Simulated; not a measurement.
# B3Br: one candidate structure, part 2 of 4

Where does B3Br go from the start given, anti-ScCl3 type (R-3, No. 148)?

DFT PBE, scalar-relativistic, plane waves, PAW.

## 3. A loose first relaxation (candidate A)

Changes to input.yaml since step 2:

```diff
@@ -27 +27,6 @@
   eigenvalues: true
+relax:
+  adjacent_minimum: "off"
+  f_tol: 0.04
+  max_steps: 70
+  cell: { stress_tol: 0.4 }
```

Command:

```
> dft run input.yaml --threads 1 --pin off --max-ram 2560MiB --backend cpu --events-out ev --progress --plain --runs-dir out
```

Log:

```text
Warning: RAYON_NUM_THREADS=1 ignored (pool sized by the plan → 1); use --threads N
Engine: dft, x86_64-unknown-linux-gnu
Pseudopotentials: kind: paw
Pseudopotential: B, paw, valence charge 3, recommended cutoff 420 eV (normal), B.paw
Pseudopotential: Br, paw, valence charge 7, recommended cutoff 420 eV (normal), Br.paw
Functional definition: PBE
  parameter kappa = 0.804
  parameter beta = 0.06672455060314922
  exchange = pbe_x(kappa = kappa, mu = beta*pi^2/3)
  correlation = pbe_c(beta = beta)
Crystal: 8 atoms, lattice volume = 105.298 Å³
Basis set: ecut = 420 eV, 2097 PW (Γ), exchange–correlation on 80×80×80 points (8 copies of the dense FFT grid, shifted against one another)
Bands: 24, of which v1, the nominal top of the filled ones, is band 16 counted from 1 (15 counted from 0)
Symmetry: 6 space group operations
Space group: R-3 (ITA 148), of the structure as read, at distance tolerance 4.7e-5 Å
k-points: 40 of 216
Non-local potential: B, projectors of the file, l = 0: 2, l = 1: 2, l = 2: 1
Non-local potential: Br, projectors of the file, l = 0: 2, l = 1: 2, l = 2: 2
PAW form: soft (Blöchl's): semilocal exchange-correlation on the pseudo side does not see the compensation charge
PAW one-centre angular grid: B, 110 points (default); XC on 64 Gauss nodes
PAW one-centre angular grid: Br, 110 points (default); XC on 64 Gauss nodes
Initial density: superposition of atomic densities (neutral atoms: chi_scale 0, normalization atom), corrected by the library's trained network
Initial wavefunctions: pseudopotential atomic-orbital guess
Functional: x = pbe(κ = 0.804, μ = 0.2195149727645171), c = pbe(β = 0.06672455060314922)
SCF iter   1: F=—  HF=-6475.390075 eV  |F-HF|=—  |Δ(HF+E_count)|=         —  Δρ=8.66e-3  dr2=8.92e-2  ethr=1.77e-3  ⟨swp⟩=7.5  Hψ=5782  notcnv=0
preconditioner: auto → Kerker (q_TF=auto, 2.237 Å⁻¹)  [metal: Δε(μ)=0.017 eV  Ē_g=7.651 eV  σ=0.100 eV  W_gap=0.09  n_scr=14 (ndim 8)  ℏωp=19.2 eV  f_vac=0.000  D(μ)=4.57/eV (n_scr^D=34)]
SCF iter   2: F=—  HF=-6475.380610 eV  |F-HF|=—  |Δ(HF+E_count)|=   9.46e-3  Δρ=4.97e-3  dr2=2.97e-2  ethr=2.79e-4  ⟨swp⟩=1.2  Hψ=1288  notcnv=0
SCF iter   3: F=—  HF=-6475.376047 eV  |F-HF|=—  |Δ(HF+E_count)|=   4.56e-3  Δρ=6.94e-4  dr2=5.10e-4  ethr=9.29e-5  ⟨swp⟩=2.2  Hψ=1282  notcnv=0
SCF iter   4: F=—  HF=-6475.376064 eV  |F-HF|=—  |Δ(HF+E_count)|=   1.72e-5  Δρ=2.10e-4  dr2=1.02e-4  ethr=1.59e-6  ⟨swp⟩=2.0  Hψ=1408  notcnv=0
SCF iter   5: F=—  HF=-6475.376046 eV  |F-HF|=—  |Δ(HF+E_count)|=   1.78e-5  Δρ=5.10e-5  dr2=3.36e-6  ethr=3.19e-7  ⟨swp⟩=2.0  Hψ=1366  notcnv=0
SCF iter   6: F=—  HF=-6475.376046 eV  |F-HF|=—  |Δ(HF+E_count)|=   3.89e-8  Δρ=1.48e-5  dr2=4.76e-7  ethr=1.05e-8  ⟨swp⟩=2.6  Hψ=1543  notcnv=0
SCF iter   7: F=-6475.376046 eV  HF=-6475.376046 eV  |F-HF|=3.18e-9  |Δ(HF+E_count)|=   2.27e-8  Δρ=2.61e-6  dr2=8.00e-9  ethr=3.13e-10  ⟨swp⟩=10.1  Hψ=5045  notcnv=0
SCF 1 converged in 7 iterations: F = -6475.376046 eV  dr2 = 8.00e-9
relax step   1: F+E_penalty+E_count = -6475.37604632 eV  Δ(F+E_penalty+E_count) = +0.000e0 eV  max|allowed force component| = 2.879e0 eV/Å  Δτ_max = 0.0000 Å  P = +13.342 GPa  Ω = 105.298 Å³  (7 SCF iters, dr2 threshold 1.00e-7 eV, accepted)
Crystal: 8 atoms, lattice volume = 100.241 Å³
Basis set: ecut = 420 eV, 1935 PW (Γ), exchange–correlation on 80×80×80 points (8 copies of the dense FFT grid, shifted against one another)
Initial density: handed on by an earlier stage of this run
Initial wavefunctions: those handed on with the density
iter 1 solved again at ethr=8.54e-4 eV; its pass at ethr=3.10e-3 eV (dr2=2.73e-1 eV) is discarded
SCF iter   1: F=—  HF=-6479.135738 eV  |F-HF|=—  |Δ(HF+E_count)|=         —  Δρ=1.15e-2  dr2=2.77e-1  ethr=8.54e-4  ⟨swp⟩=1.0  Hψ=6873  notcnv=0
preconditioner: auto → Kerker (q_TF=auto, 2.255 Å⁻¹)  [metal: Δε(μ)=0.028 eV  Ē_g=9.405 eV  σ=0.100 eV  W_gap=0.16  n_scr=14 (ndim 8)  ℏωp=21.0 eV  f_vac=0.000  D(μ)=3.28/eV (n_scr^D=20)]
SCF iter   2: F=—  HF=-6479.088778 eV  |F-HF|=—  |Δ(HF+E_count)|=   4.70e-2  Δρ=6.82e-3  dr2=9.31e-2  ethr=8.54e-4  ⟨swp⟩=1.0  Hψ=960  notcnv=0
SCF iter   3: F=—  HF=-6479.065758 eV  |F-HF|=—  |Δ(HF+E_count)|=   2.30e-2  Δρ=1.27e-3  dr2=1.55e-3  ethr=2.91e-4  ⟨swp⟩=2.2  Hψ=1479  notcnv=0
SCF iter   4: F=—  HF=-6479.065659 eV  |F-HF|=—  |Δ(HF+E_count)|=   9.90e-5  Δρ=2.80e-4  dr2=5.91e-5  ethr=4.86e-6  ⟨swp⟩=2.5  Hψ=1631  notcnv=0  defer=1
SCF iter   5: F=—  HF=-6479.065677 eV  |F-HF|=—  |Δ(HF+E_count)|=   1.80e-5  Δρ=4.71e-5  dr2=2.35e-6  ethr=1.85e-7  ⟨swp⟩=2.2  Hψ=1512  notcnv=0  defer=1
SCF iter   6: F=-6479.065678 eV  HF=-6479.065678 eV  |F-HF|=3.72e-8  |Δ(HF+E_count)|=   1.32e-6  Δρ=9.99e-6  dr2=1.32e-7  ethr=2.50e-9  ⟨swp⟩=9.3  Hψ=5348  notcnv=0
SCF 2 converged in 6 iterations: F = -6479.065678 eV  dr2 = 1.32e-7
relax step   2: F+E_penalty+E_count = -6479.06567840 eV  Δ(F+E_penalty+E_count) = -3.690e0 eV  max|allowed force component| = 3.018e0 eV/Å  Δτ_max = 0.1699 Å  P = +2.299 GPa  Ω = 100.241 Å³  energy of the carried Pulay correction = +3.737e-3 eV  (6 SCF iters, dr2 threshold 8.00e-7 eV, accepted)
Crystal: 8 atoms, lattice volume = 93.947 Å³
Basis set: ecut = 420 eV, 1839 PW (Γ), exchange–correlation on 80×80×80 points (8 copies of the dense FFT grid, shifted against one another)
iter 1 solved again at ethr=1.17e-3 eV; its pass at ethr=3.10e-3 eV (dr2=3.75e-1 eV) is discarded
SCF iter   1: F=—  HF=-6483.011191 eV  |F-HF|=—  |Δ(HF+E_count)|=         —  Δρ=1.40e-2  dr2=3.80e-1  ethr=1.17e-3  ⟨swp⟩=1.1  Hψ=6835  notcnv=0
preconditioner: auto → Kerker (q_TF=auto, 2.280 Å⁻¹)  [metal: Δε(μ)=0.003 eV  Ē_g=9.644 eV  σ=0.100 eV  W_gap=0.02  n_scr=14 (ndim 8)  ℏωp=21.7 eV  f_vac=0.000  D(μ)=2.42/eV (n_scr^D=14)]
SCF iter   2: F=—  HF=-6482.941618 eV  |F-HF|=—  |Δ(HF+E_count)|=   6.96e-2  Δρ=8.00e-3  dr2=1.20e-1  ethr=1.17e-3  ⟨swp⟩=1.1  Hψ=992  notcnv=0
SCF iter   3: F=—  HF=-6482.908735 eV  |F-HF|=—  |Δ(HF+E_count)|=   3.29e-2  Δρ=1.22e-3  dr2=1.48e-3  ethr=3.76e-4  ⟨swp⟩=2.4  Hψ=1658  notcnv=0
SCF iter   4: F=—  HF=-6482.908598 eV  |F-HF|=—  |Δ(HF+E_count)|=   1.37e-4  Δρ=3.31e-4  dr2=8.19e-5  ethr=4.64e-6  ⟨swp⟩=2.6  Hψ=1759  notcnv=0
SCF iter   5: F=—  HF=-6482.908615 eV  |F-HF|=—  |Δ(HF+E_count)|=   1.72e-5  Δρ=4.55e-5  dr2=2.82e-6  ethr=2.56e-7  ⟨swp⟩=2.1  Hψ=1433  notcnv=0
SCF iter   6: F=-6482.908615 eV  HF=-6482.908615 eV  |F-HF|=1.11e-8  |Δ(HF+E_count)|=   3.60e-7  Δρ=9.53e-6  dr2=1.19e-7  ethr=2.50e-9  ⟨swp⟩=8.6  Hψ=5462  notcnv=0
SCF 3 converged in 6 iterations: F = -6482.908615 eV  dr2 = 1.19e-7
relax step   3: F+E_penalty+E_count = -6482.90861514 eV  Δ(F+E_penalty+E_count) = -3.843e0 eV  max|allowed force component| = 3.169e0 eV/Å  Δτ_max = 0.1728 Å  P = -5.182 GPa  Ω = 93.947 Å³  energy of the carried Pulay correction = +8.653e-3 eV  (6 SCF iters, dr2 threshold 8.00e-7 eV, accepted)
[... from here on, the SCF cycles and remarks between the steps are left out ...]
relax step   4: F+E_penalty+E_count = -6486.62955970 eV  Δ(F+E_penalty+E_count) = -3.721e0 eV  max|allowed force component| = 2.557e0 eV/Å  Δτ_max = 0.1947 Å  P = -5.604 GPa  Ω = 86.917 Å³  energy of the carried Pulay correction = +1.453e-2 eV  (6 SCF iters, dr2 threshold 8.00e-7 eV, accepted)
relax step   5: F+E_penalty+E_count = -6489.93985754 eV  Δ(F+E_penalty+E_count) = -3.310e0 eV  max|allowed force component| = 2.042e0 eV/Å  Δτ_max = 0.2000 Å  P = +0.192 GPa  Ω = 83.187 Å³  energy of the carried Pulay correction = +1.782e-2 eV  (6 SCF iters, dr2 threshold 8.00e-7 eV, accepted)
relax step   6: F+E_penalty+E_count = -6492.43008362 eV  Δ(F+E_penalty+E_count) = -2.490e0 eV  max|allowed force component| = 2.358e0 eV/Å  Δτ_max = 0.1478 Å  P = +5.740 GPa  Ω = 82.022 Å³  energy of the carried Pulay correction = +1.888e-2 eV  (7 SCF iters, dr2 threshold 8.00e-7 eV, accepted)
relax step   7: F+E_penalty+E_count = -6494.86535166 eV  Δ(F+E_penalty+E_count) = -2.435e0 eV  max|allowed force component| = 2.091e0 eV/Å  Δτ_max = 0.1442 Å  P = +9.451 GPa  Ω = 82.946 Å³  energy of the carried Pulay correction = +1.804e-2 eV  (7 SCF iters, dr2 threshold 8.00e-7 eV, accepted)
relax step   8: F+E_penalty+E_count = -6496.21556069 eV  Δ(F+E_penalty+E_count) = -1.350e0 eV  max|allowed force component| = 1.075e0 eV/Å  Δτ_max = 0.1609 Å  P = +9.076 GPa  Ω = 86.390 Å³  energy of the carried Pulay correction = +1.498e-2 eV  (6 SCF iters, dr2 threshold 8.00e-7 eV, accepted)
relax step   9: F+E_penalty+E_count = -6497.03051338 eV  Δ(F+E_penalty+E_count) = -8.150e-1 eV  max|allowed force component| = 3.779e-1 eV/Å  Δτ_max = 0.0885 Å  P = +3.833 GPa  Ω = 91.130 Å³  energy of the carried Pulay correction = +1.096e-2 eV  (7 SCF iters, dr2 threshold 8.00e-7 eV, accepted)
relax step  10: F+E_penalty+E_count = -6497.49862836 eV  Δ(F+E_penalty+E_count) = -4.681e-1 eV  max|allowed force component| = 2.664e-1 eV/Å  Δτ_max = 0.0656 Å  P = +5.190 GPa  Ω = 92.474 Å³  energy of the carried Pulay correction = +9.849e-3 eV  (7 SCF iters, dr2 threshold 8.00e-7 eV, accepted)
relax step  11: F+E_penalty+E_count = -6497.86424806 eV  Δ(F+E_penalty+E_count) = -3.656e-1 eV  max|allowed force component| = 1.831e-1 eV/Å  Δτ_max = 0.0365 Å  P = +3.440 GPa  Ω = 95.884 Å³  energy of the carried Pulay correction = +7.107e-3 eV  (7 SCF iters, dr2 threshold 8.00e-7 eV, accepted)
relax step  12: F+E_penalty+E_count = -6498.16693340 eV  Δ(F+E_penalty+E_count) = -3.027e-1 eV  max|allowed force component| = 2.997e-1 eV/Å  Δτ_max = 0.0809 Å  P = +3.444 GPa  Ω = 98.864 Å³  energy of the carried Pulay correction = +4.786e-3 eV  (7 SCF iters, dr2 threshold 8.00e-7 eV, accepted)
relax step  13: F+E_penalty+E_count = -6498.40168723 eV  Δ(F+E_penalty+E_count) = -2.348e-1 eV  max|allowed force component| = 2.677e-1 eV/Å  Δτ_max = 0.0091 Å  P = +1.433 GPa  Ω = 101.536 Å³  energy of the carried Pulay correction = +2.762e-3 eV  (7 SCF iters, dr2 threshold 8.00e-7 eV, accepted)
relax step  14: F+E_penalty+E_count = -6498.58276299 eV  Δ(F+E_penalty+E_count) = -1.811e-1 eV  max|allowed force component| = 6.072e-2 eV/Å  Δτ_max = 0.0580 Å  P = +1.980 GPa  Ω = 103.545 Å³  energy of the carried Pulay correction = +1.275e-3 eV  (6 SCF iters, dr2 threshold 8.00e-7 eV, accepted)
relax step  15: F+E_penalty+E_count = -6498.67473482 eV  Δ(F+E_penalty+E_count) = -9.197e-2 eV  max|allowed force component| = 1.265e-1 eV/Å  Δτ_max = 0.0259 Å  P = +0.611 GPa  Ω = 106.039 Å³  energy of the carried Pulay correction = -5.325e-4 eV  (6 SCF iters, dr2 threshold 8.00e-7 eV, accepted)
relax step  16: F+E_penalty+E_count = -6498.68435309 eV  Δ(F+E_penalty+E_count) = -9.618e-3 eV  max|allowed force component| = 6.851e-2 eV/Å  Δτ_max = 0.0370 Å  P = -0.864 GPa  Ω = 108.469 Å³  energy of the carried Pulay correction = -2.253e-3 eV  (6 SCF iters, dr2 threshold 8.00e-7 eV, accepted)
relax step  17: F+E_penalty+E_count = -6498.68663560 eV  Δ(F+E_penalty+E_count) = -2.283e-3 eV  max|allowed force component| = 6.988e-2 eV/Å  Δτ_max = 0.0065 Å  P = -0.116 GPa  Ω = 107.402 Å³  energy of the carried Pulay correction = -1.502e-3 eV  (5 SCF iters, dr2 threshold 8.00e-7 eV, accepted)
relax step  18: F+E_penalty+E_count = -6498.68854933 eV  Δ(F+E_penalty+E_count) = -1.914e-3 eV  max|allowed force component| = 1.828e-2 eV/Å  Δτ_max = 0.0061 Å  P = -0.062 GPa  Ω = 107.496 Å³  energy of the carried Pulay correction = -1.569e-3 eV  (4 SCF iters, dr2 threshold 3.05e-7 eV, accepted)
relax step  19: F+E_penalty+E_count = -6499.08761297 eV  Δ(F+E_penalty+E_count) = -3.991e-1 eV  max|allowed force component| = 2.821e-2 eV/Å  Δτ_max = 0.0000 Å  P = +2.241 GPa  Ω = 107.496 Å³  stress off target by 6.89e0 GPa  SCF on the basis re-selected at this cell (its energy is not comparable with the rows above)  (6 SCF iters)
relax step  20: F+E_penalty+E_count = -6499.22405470 eV  Δ(F+E_penalty+E_count) = -1.364e-1 eV  max|allowed force component| = 4.397e-2 eV/Å  Δτ_max = 0.0317 Å  P = +1.581 GPa  Ω = 110.357 Å³  energy of the carried Pulay correction = -2.811e-3 eV  (6 SCF iters, dr2 threshold 8.00e-7 eV, accepted)
relax step  21: F+E_penalty+E_count = -6499.31301377 eV  Δ(F+E_penalty+E_count) = -8.896e-2 eV  max|allowed force component| = 3.609e-2 eV/Å  Δτ_max = 0.0409 Å  P = +1.376 GPa  Ω = 113.463 Å³  energy of the carried Pulay correction = -6.543e-3 eV  (6 SCF iters, dr2 threshold 8.00e-7 eV, accepted)
relax step  22: F+E_penalty+E_count = -6499.36119633 eV  Δ(F+E_penalty+E_count) = -4.818e-2 eV  max|allowed force component| = 1.642e-1 eV/Å  Δτ_max = 0.0207 Å  P = +0.333 GPa  Ω = 116.574 Å³  energy of the carried Pulay correction = -1.102e-2 eV  (6 SCF iters, dr2 threshold 8.00e-7 eV, accepted)
relax step  23: F+E_penalty+E_count = -6499.38093414 eV  Δ(F+E_penalty+E_count) = -1.974e-2 eV  max|allowed force component| = 1.548e-1 eV/Å  Δτ_max = 0.0644 Å  P = +1.004 GPa  Ω = 120.384 Å³  energy of the carried Pulay correction = -1.776e-2 eV  (6 SCF iters, dr2 threshold 8.00e-7 eV, accepted)
relax step  24: F+E_penalty+E_count = -6499.38710660 eV  Δ(F+E_penalty+E_count) = -6.172e-3 eV  max|allowed force component| = 6.479e-3 eV/Å  Δτ_max = 0.0234 Å  P = -0.115 GPa  Ω = 123.627 Å³  energy of the carried Pulay correction = -2.446e-2 eV  (6 SCF iters, dr2 threshold 8.00e-7 eV, accepted)
relax step  25: F+E_penalty+E_count = -6499.43547076 eV  Δ(F+E_penalty+E_count) = -4.836e-2 eV  max|allowed force component| = 7.363e-3 eV/Å  Δτ_max = 0.0000 Å  P = +0.026 GPa  Ω = 123.627 Å³  stress off target by 5.93e-1 GPa  SCF on the basis re-selected at this cell (its energy is not comparable with the rows above)  (5 SCF iters)
relax step  26: F+E_penalty+E_count = -6499.44051041 eV  Δ(F+E_penalty+E_count) = -5.040e-3 eV  max|allowed force component| = 2.107e-2 eV/Å  Δτ_max = 0.0239 Å  P = +0.375 GPa  Ω = 125.409 Å³  energy of the carried Pulay correction = -1.456e-3 eV  (6 SCF iters, dr2 threshold 8.00e-7 eV, accepted)
relax step  27: F+E_penalty+E_count = -6499.44138958 eV  Δ(F+E_penalty+E_count) = -8.792e-4 eV  max|allowed force component| = 6.773e-3 eV/Å  Δτ_max = 0.0299 Å  P = +0.058 GPa  Ω = 128.317 Å³  energy of the carried Pulay correction = -4.346e-3 eV  (6 SCF iters, dr2 threshold 4.83e-7 eV, accepted)
relax step  28: F+E_penalty+E_count = -6499.44052212 eV  Δ(F+E_penalty+E_count) = +8.675e-4 eV  max|allowed force component| = 1.047e-2 eV/Å  Δτ_max = 0.0127 Å  P = +0.036 GPa  Ω = 129.534 Å³  energy of the carried Pulay correction = -5.674e-3 eV  (8 SCF iters, accepted)
iter 1 solved again at ethr=1.10e-6 eV; its pass at ethr=3.10e-3 eV (dr2=3.51e-4 eV) is discarded
SCF iter   1: F=—  HF=-6499.447421 eV  |F-HF|=—  |Δ(HF+E_count)|=         —  Δρ=1.34e-4  dr2=3.03e-6  ethr=1.10e-6  ⟨swp⟩=3.6  Hψ=8677  notcnv=0
preconditioner: auto → Resta (q_TF=auto, 2.161 Å⁻¹)  ε∞=3.9  [insulator: Δε(μ)=0.952 eV  Ē_g=10.792 eV  σ=0.100 eV  W_gap=1.00  n_scr=28 (ndim 8)  ℏωp=18.5 eV  f_vac=0.104  D(μ)=0.00/eV (n_scr^D=0)  ε∞_Penn≈3.9]
SCF iter   2: F=—  HF=-6499.447308 eV  |F-HF|=—  |Δ(HF+E_count)|=   1.14e-4  Δρ=7.24e-5  dr2=7.98e-7  ethr=9.45e-9  ⟨swp⟩=2.8  Hψ=1769  notcnv=0
SCF iter   3: F=—  HF=-6499.447318 eV  |F-HF|=—  |Δ(HF+E_count)|=   1.05e-5  Δρ=1.27e-5  dr2=1.96e-7  ethr=2.49e-9  ⟨swp⟩=2.6  Hψ=1644  notcnv=0
SCF iter   4: F=-6499.447318 eV  HF=-6499.447318 eV  |F-HF|=1.34e-9  |Δ(HF+E_count)|=   2.24e-7  Δρ=1.36e-6  dr2=8.94e-10  ethr=1.60e-11  ⟨swp⟩=6.8  Hψ=5570  notcnv=0
SCF 29 converged in 4 iterations: F = -6499.447318 eV  dr2 = 8.94e-10
relax step  29: F+E_penalty+E_count = -6499.44731835 eV  Δ(F+E_penalty+E_count) = -6.796e-3 eV  max|allowed force component| = 1.062e-2 eV/Å  Δτ_max = 0.0000 Å  P = +0.035 GPa  Ω = 129.534 Å³  stress off target by 1.36e-1 GPa  SCF on the basis re-selected at this cell (its energy is not comparable with the rows above)  (4 SCF iters)
basis re-selected at this cell: Δ(F+E_penalty+E_count) = -6.796e-3 eV, ΔP = -0.001 GPa vs the last step (what re-selecting the basis moved, of the pressure what is left beyond the Pulay correction that the steps carried, after the strain that the cell walked since its last selection, with what the two solves' SCF thresholds leave and, on support functions, any second-order correction that the steps lacked; it is no measure of the basis error at this ecutwfc). This SCF's stress stands 1.36e-1 GPa from its target on what of the cell is left free (relax.cell.stress_tol is 4.00e-1 GPa) and its largest allowed force component is 1.06e-2 eV/Å (relax.f_tol is 4.00e-2 eV/Å): within both
SCF converged after 4 iterations
Free energy (F): -6499.447318 eV
Harris-Foulkes:  -6499.447318 eV  (|F-HF|=1.34e-9)
Internal energy: -6499.447318 eV  (E = F + TS)
E sigma→0 (E₀):  -6499.447318 eV
Fermi energy:    3.695680 eV
--- Per-component energies (eV) ---
  E_band       = -89.572790
  E_kinetic    = 556.479138
  E_local      = -1409.035060  (includes V_loc(G=0)·N_el)
  E_nonlocal   = 209.751942
  E_hartree    = 511.851608
  E_xc         = -717.850677
  E_vxc        = -430.798005  (∫ρ·V_xc dr)
  E_paw        = -4965.283099  (= ΣΔE_a)
  E_vpaw       = -39.674253  (= ΣTr[D̂ρ^β])
  E_aug_tail   = -0.000017  (compensation charges beyond the density's cutoff)
  E_ewald      = -685.361153
  E_smearing   = -0.000000  (= −TS)
  E_closure    = 0.000000  (closes the sum)
  Σ components = -6499.447318   (vs F -6499.447318, Δ=0.00e0)
--- Forces (eV/Å), atoms counted from 1 ---
  atom   1  B      0.00098640    -0.00431306     0.00367877
  atom   2  B      0.00324202     0.00301078     0.00367877
  atom   3  B     -0.00422842     0.00130228     0.00367877
  atom   4  B     -0.00098640     0.00431306    -0.00367877
  atom   5  B     -0.00324202    -0.00301078    -0.00367877
  atom   6  B      0.00422842    -0.00130228    -0.00367877
  atom   7  Br    -0.00000000     0.00000000    -0.01061800
  atom   8  Br     0.00000000    -0.00000000     0.01061800
  max |Σ_I F_I| component: 1.56e-17 eV/Å
--- Stress (GPa, compression-positive) ---
       -0.015744      -0.000000      -0.000000
        0.000000      -0.015744      -0.000000
       -0.000000      -0.000000       0.136158
  P = ⅓ Tr σ = 0.0349 GPa (0.349 kbar)
--- Band table (eV; the first three rows and the last of 40) ---
  k-point 0: bands = ["-12.0061", "-10.9784", "-10.1412", "-5.4368", "-4.5447", "-4.5447", "-2.5059", "-2.1825", "-2.0645", "-2.0645", "1.1596", "1.3231", "1.3231", "2.1514", "2.1514", "2.9610", "5.1788", "5.8728", "5.8728", "7.2662", "7.2662", "9.0203", "10.1316", "11.9748"]
  k-point 1: bands = ["-11.8379", "-10.9400", "-10.1084", "-6.5686", "-4.8032", "-4.1724", "-3.2082", "-1.8347", "-1.6005", "-0.4148", "0.7529", "1.1580", "1.2713", "1.7018", "2.1481", "3.0587", "4.6298", "5.7888", "6.6741", "7.5149", "7.6764", "9.8853", "10.4790", "11.3634"]
  k-point 2: bands = ["-11.4076", "-10.8607", "-10.0210", "-7.9653", "-5.1764", "-4.7413", "-2.6706", "-1.3153", "-0.6411", "0.1579", "0.5963", "0.8366", "1.2690", "1.7038", "2.3769", "3.0869", "4.3111", "5.6093", "7.0903", "8.3119", "8.3716", "9.5119", "9.8434", "10.9250"]
  k-point 39: bands = ["-11.9845", "-11.0522", "-10.0791", "-5.4417", "-4.5446", "-4.5446", "-2.4324", "-2.3180", "-2.0663", "-2.0663", "1.3784", "1.3784", "1.6052", "2.0822", "2.0822", "2.2698", "5.7420", "5.8416", "5.8416", "7.3640", "7.3640", "9.2134", "9.9194", "11.1467"]
--- Relaxed structure (26 steps of the walk, 26 accepted, 3 SCFs on fresh bases) ---
  F+E_penalty+E_count = -6499.44731835 eV   max|allowed force component| = 1.062e-2 eV/Å   (the final SCF, on the basis selected at the relaxed cell)
  cell:  # Å, volume = 129.5338 Å³
    - [2.1391015527015305, 1.235010857247286, 8.172021784538462]
    - [-2.1391015527015305, 1.235010857247286, 8.172021784538462]
    - [5.3254226870000145e-18, -2.470021714581239, 8.172021784525363]
  atoms:
    - { symbol: B, position: [0.20008469180653715, 0.3548350132892053, 0.9019783420839951] }
    - { symbol: B, position: [0.9019783420839947, 0.20008469180653676, 0.354835013289205] }
    - { symbol: B, position: [0.3548350132892052, 0.9019783420839952, 0.20008469180653699] }
    - { symbol: B, position: [0.7999153081934628, 0.6451649867107946, 0.09802165791600492] }
    - { symbol: B, position: [0.09802165791600526, 0.7999153081934632, 0.645164986710795] }
    - { symbol: B, position: [0.6451649867107947, 0.09802165791600481, 0.799915308193463] }
    - { symbol: Br, position: [0.40335856893759225, 0.40335856893759225, 0.4033585689375923] }
    - { symbol: Br, position: [0.5966414310624077, 0.5966414310624077, 0.5966414310624079] }
```

It took 5 min on 1 thread of Intel Xeon Platinum 8259CL at 2.50GHz (Skylake/Cascade Lake), shared host; peak memory 0.61 GiB.

Relaxation path:

| step | energy from step 1 (eV/cell) | largest force component (eV/Å) | pressure (GPa) | volume (Å³) |
| --- | --- | --- | --- | --- |
| 1 | 0.0000 | 2.8794 | 13.34 | 105.30 |
| 2 | -3.6896 | 3.0182 | 2.30 | 100.24 |
| 3 | -7.5326 | 3.1694 | -5.18 | 93.95 |
| 4 | -11.2535 | 2.5567 | -5.60 | 86.92 |
| 5 | -14.5638 | 2.0416 | 0.19 | 83.19 |
| 6 | -17.0540 | 2.3584 | 5.74 | 82.02 |
| 7 | -19.4893 | 2.0909 | 9.45 | 82.95 |
| 8 | -20.8395 | 1.0748 | 9.08 | 86.39 |
| 9 | -21.6545 | 0.3779 | 3.83 | 91.13 |
| 10 | -22.1226 | 0.2664 | 5.19 | 92.47 |
| 11 | -22.4882 | 0.1831 | 3.44 | 95.88 |
| 12 | -22.7909 | 0.2997 | 3.44 | 98.86 |
| 13 | -23.0256 | 0.2677 | 1.43 | 101.54 |
| 14 | -23.2067 | 0.0607 | 1.98 | 103.54 |
| 15 | -23.2987 | 0.1265 | 0.61 | 106.04 |
| 16 | -23.3083 | 0.0685 | -0.86 | 108.47 |
| 17 | -23.3106 | 0.0699 | -0.12 | 107.40 |
| 18 | -23.3125 | 0.0183 | -0.06 | 107.50 |
| 19 | -23.7116 | 0.0282 | 2.24 | 107.50 |
| 20 | -23.8480 | 0.0440 | 1.58 | 110.36 |
| 21 | -23.9370 | 0.0361 | 1.38 | 113.46 |
| 22 | -23.9851 | 0.1642 | 0.33 | 116.57 |
| 23 | -24.0049 | 0.1548 | 1.00 | 120.38 |
| 24 | -24.0111 | 0.0065 | -0.12 | 123.63 |
| 25 | -24.0594 | 0.0074 | 0.03 | 123.63 |
| 26 | -24.0645 | 0.0211 | 0.37 | 125.41 |
| 27 | -24.0653 | 0.0068 | 0.06 | 128.32 |
| 28 | -24.0645 | 0.0105 | 0.04 | 129.53 |
| 29 | -24.0713 | 0.0106 | 0.03 | 129.53 |

Step 1 is the start. Steps 19, 25, 29 each repeat the geometry before them on a plane-wave basis chosen anew, so the energy can jump there without any move.

Lengths and angles in the start's conventional setting:

|  | before | after | change |
| --- | --- | --- | --- |
| a (Å) | 5.078 | 4.278 | -15.8 % |
| b (Å) | 5.078 | 4.278 | -15.8 % |
| c (Å) | 14.144 | 24.516 | +73.3 % |
| volume (Å³/atom) | 13.16 | 16.19 | +23.0 % |
| shortest distance (Å) | 2.052 | 1.706 | -16.9 % |
| space group (0.01 Å) | R-3 | R-3 | same |

The end holds layers, chains or molecules that no bond joins, and this functional has no dispersion term, so the space between them comes out too large.

The run keeps the 6 symmetry operations of the start, so it could not have lowered the symmetry.

[end of part 2 of 4]
